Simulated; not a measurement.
# CaSnO3: the cost of one run

Program: an electronic-structure code. Level of theory: DFT PBE, scalar-relativistic, plane waves, PAW. These are calculated values, not measurements.

### Step 1. The starting structure

The structure is cubic, space group Pm-3m (No. 221). Conventional cell: a = 3.945 Å, b = 3.945 Å, c = 3.945 Å, α = 90.00°, β = 90.00°, γ = 90.00°. Ca (site symmetry m-3m) is surrounded by 12 O at 2.79 Å. Around Sn (site symmetry m-3m) lie 6 O at 1.97 Å. O (site symmetry 4/mmm) has 2 Sn at 1.97 Å and 4 Ca at 2.79 Å as nearest neighbours.

Structure file:

```cif
data_structure
_symmetry_space_group_name_H-M 'P 1'
_symmetry_Int_Tables_number 1
_cell_length_a 3.9450
_cell_length_b 3.9450
_cell_length_c 3.9450
_cell_angle_alpha 90.000
_cell_angle_beta 90.000
_cell_angle_gamma 90.000
_cell_volume 61.40
loop_
_atom_site_label
_atom_site_type_symbol
_atom_site_fract_x
_atom_site_fract_y
_atom_site_fract_z
_atom_site_occupancy
Ca1 Ca 0.00000 0.00000 0.00000 1
Sn1 Sn 0.50000 0.50000 0.50000 1
O1 O 0.50000 0.50000 0.00000 1
O2 O 0.00000 0.50000 0.50000 1
O3 O 0.50000 0.00000 0.50000 1
```

No relaxation comes first: the listed cell is the starting point.

### Step 2. The reference cell

Reference values: F = -9545.9219 eV; pressure 16.07 GPa; largest force 0.000 eV/Å; gap on the mesh 2.59 eV. It was computed beforehand with the settings of the runs below.

### Step 3. Next: biaxial against axial strain

The cell is strained by p along both x and y and by q along z, with fractional coordinates fixed.

### Step 4. p = -0.030, q = -0.030

Contents of input.yaml:

```yaml
crystal:
  lattice:
    - [3.82665, 0.0, 0.0]
    - [0.0, 3.82665, 0.0]
    - [0.0, 0.0, 3.82665]
  atoms:
    - { symbol: Ca, position: [0.0, 0.0, 0.0] }
    - { symbol: Sn, position: [0.5, 0.5, 0.5] }
    - { symbol: O, position: [0.5, 0.5, 0.0] }
    - { symbol: O, position: [0.0, 0.5, 0.5] }
    - { symbol: O, position: [0.5, 0.0, 0.5] }
basis:
  ecutwfc: 420
kpoints:
  mp_grid: { grid: [6, 6, 6] }
hamiltonian:
  xc: pbe
scf:
  occupations: { method: gaussian, width: 0.05 }
output:
  forces: true
  stress: true
  eigenvalues: true
```

**Question.** How long does this run take on 1 thread of an Arm CPU, shared host, and how much memory does it need?

About 1.7 s, with a peak of 0.31 GiB.
